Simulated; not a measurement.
# ScGa7N8: band edges up the ladder, part 4 of 4

Aim: the gap, band edges and levels at named points of ScGa7N8.

DFT PBEsol, scalar-relativistic, plane waves, PAW.

## (5) Band edges over the whole zone

input.yaml

```yaml
crystal:
  lattice:
    - [0.0, 0.0, -5.2077665353]
    - [3.2231984245, 5.5827434341, 0.0]
    - [3.2231984245, -5.5827434341, 0.0]
  atoms:
    - { symbol: Sc, position: [0.0044990126, 0.1666666667, 0.3333333333] }
    - { symbol: Ga, position: [0.0024482285, 0.1678387213, 0.8339193607] }
    - { symbol: Ga, position: [0.0024482285, 0.6660806393, 0.3321612787] }
    - { symbol: Ga, position: [0.0024482285, 0.6660806393, 0.8339193607] }
    - { symbol: Ga, position: [0.5000479111, 0.3357607932, 0.6715215864] }
    - { symbol: Ga, position: [0.5000479111, 0.3357607932, 0.1642392068] }
    - { symbol: Ga, position: [0.5023910734, 0.8333333333, 0.6666666667] }
    - { symbol: Ga, position: [0.5000479111, 0.8284784136, 0.1642392068] }
    - { symbol: "N", position: [0.6020277165, 0.1666666667, 0.3333333333] }
    - { symbol: "N", position: [0.6256637408, 0.165637126, 0.832818563] }
    - { symbol: "N", position: [0.6256637408, 0.667181437, 0.334362874] }
    - { symbol: "N", position: [0.6256637408, 0.667181437, 0.832818563] }
    - { symbol: "N", position: [0.1273744298, 0.3405375945, 0.681075189] }
    - { symbol: "N", position: [0.1273744298, 0.3405375945, 0.1594624055] }
    - { symbol: "N", position: [0.124479267, 0.8333333333, 0.6666666667] }
    - { symbol: "N", position: [0.1273744298, 0.818924811, 0.1594624055] }
basis:
  ecutwfc: 420
kpoints:
  mp_grid: { grid: [6, 6, 6] }
  band_path: { path: [VBM, CBM], npoints: 2 }
hamiltonian:
  xc: pbesol
scf:
  occupations: { method: gaussian, width: 0.02 }
output:
  forces: true
  stress: true
  eigenvalues: true
```

On the command line:

```bash
$ dft run input.yaml --threads 4 --pin off --max-ram 10240MiB --backend cpu --events-out ev --progress --plain --runs-dir out
```

The log of the run, shortened:

```text
Warning: RAYON_NUM_THREADS=4 ignored (pool sized by the plan → 4); use --threads N
[...]
Pseudopotentials: kind: paw
Pseudopotential: Sc, paw, valence charge 11, recommended cutoff 420 eV (normal), Sc.paw
Pseudopotential: Ga, paw, valence charge 13, recommended cutoff 420 eV (normal), Ga.paw
Pseudopotential: N, paw, valence charge 5, recommended cutoff 420 eV (normal), N.paw
Functional definition: PBEsol
[...]
Crystal: 16 atoms, lattice volume = 187.420 Å³
[...]
  atom   5  Ga     0.00107682    -0.00062170    -0.00129115
  atom   6  Ga    -0.00000000     0.00124341    -0.00129115
  atom   7  Ga     0.00000000    -0.00000000    -0.00042980
  atom   8  Ga    -0.00107682    -0.00062170    -0.00129115
[...]
--- Stress (GPa, compression-positive) ---
       -0.036585       0.000000      -0.000000
        0.000000      -0.036585      -0.000000
       -0.000000       0.000000      -0.026354
  P = ⅓ Tr σ = -0.0332 GPa (-0.332 kbar)
--- Band table (eV; the first three rows and the last of 34) ---
[...]
```

It took 95 s on 4 threads of AMD EPYC (Zen 3), shared host; peak memory 0.95 GiB.

## (6) Levels with PBEsol

Edit input.yaml of step 5 so:

```diff
@@ -26,3 +26,3 @@
   mp_grid: { grid: [6, 6, 6] }
-  band_path: { path: [VBM, CBM], npoints: 2 }
+  band_path: { path: [[0.0, 0.0, 0.0], [0.0, -0.005208, 0.0]], npoints: 1 }
 hamiltonian:
@@ -31,2 +31,3 @@
   occupations: { method: gaussian, width: 0.02 }
+  n_extra_bands: 11
 output:
```

On the command line:

```bash
$ dft run input.yaml --threads 4 --pin off --max-ram 10240MiB --backend cpu --events-out ev --progress --plain --runs-dir out
```

The log of the run, shortened:

```text
Warning: RAYON_NUM_THREADS=4 ignored (pool sized by the plan → 4); use --threads N
scf.n_extra_bands = 11 over 71 filled bands (N_el = 142.0): the run solves 82 bands
[...]
[... 4 set-up lines as earlier in the session ...]
[...]
  atom   5  Ga     0.00107975    -0.00062339    -0.00129199
  atom   6  Ga    -0.00000000     0.00124679    -0.00129199
  atom   7  Ga    -0.00000000    -0.00000000    -0.00043250
  atom   8  Ga    -0.00107975    -0.00062339    -0.00129199
[...]
--- Stress (GPa, compression-positive) ---
       -0.036576      -0.000000      -0.000000
       -0.000000      -0.036576       0.000000
       -0.000000       0.000000      -0.026337
  P = ⅓ Tr σ = -0.0332 GPa (-0.332 kbar)
--- Band table (eV; the first three rows and the last of 34) ---
[...]
```

Run time: 44 s. Hardware: 4 threads of AMD EPYC (Zen 3), shared host; peak memory 0.85 GiB.

Levels at named points, in eV from the top of the last band filled by count:

| point | band 69 | band 70 | band 71 | band 72 | band 73 | band 74 |
| --- | --- | --- | --- | --- | --- | --- |
| Γ | 0.00 | 0.00 | 0.00 | 2.16 | 4.03 | 4.03 |
| top* | 0.00 | 0.00 | 0.00 | 2.16 | 4.03 | 4.03 |

* Points where the relaxation's level has its edges, typed into the path; another level's edges can lie beside them.

## (7) All levels side by side

| level | k mesh | gap (eV) | least direct gap (eV) | top at | bottom at | CPU time (s) |
| --- | --- | --- | --- | --- | --- | --- |
| PBEsol | 6×6×6 | 2.16 | 2.16 | Γ | Γ | 170 |

Gaps are by band count over the mesh and the named points; a gap of 0 means that the bands overlap or touch.

## (8) What came out

The summary covers parts 1 to 4. Changes of volume or cell count from the first structure of part 1.

| quantity | value |
| --- | --- |
| relaxed cell | a = 6.446 Å, b = 6.446 Å, c = 5.208 Å, α = 90.00°, β = 90.00°, γ = 120.00° |
| space group (0.01 Å) | P3m1 (No. 156) |
| volume | 11.71 Å³/atom |
| formation energy (elements from runs with the same settings, not shown) | -0.70 eV/atom |
| gap, PBEsol | 2.16 eV, direct |

Relaxation lowered the volume by 2.2 %. At PBEsol the gap is 2.16 eV, from Γ to Γ.

These are semilocal Kohn-Sham gaps, which aren't the measured quantity. Such gaps usually fall short of the measured ones.
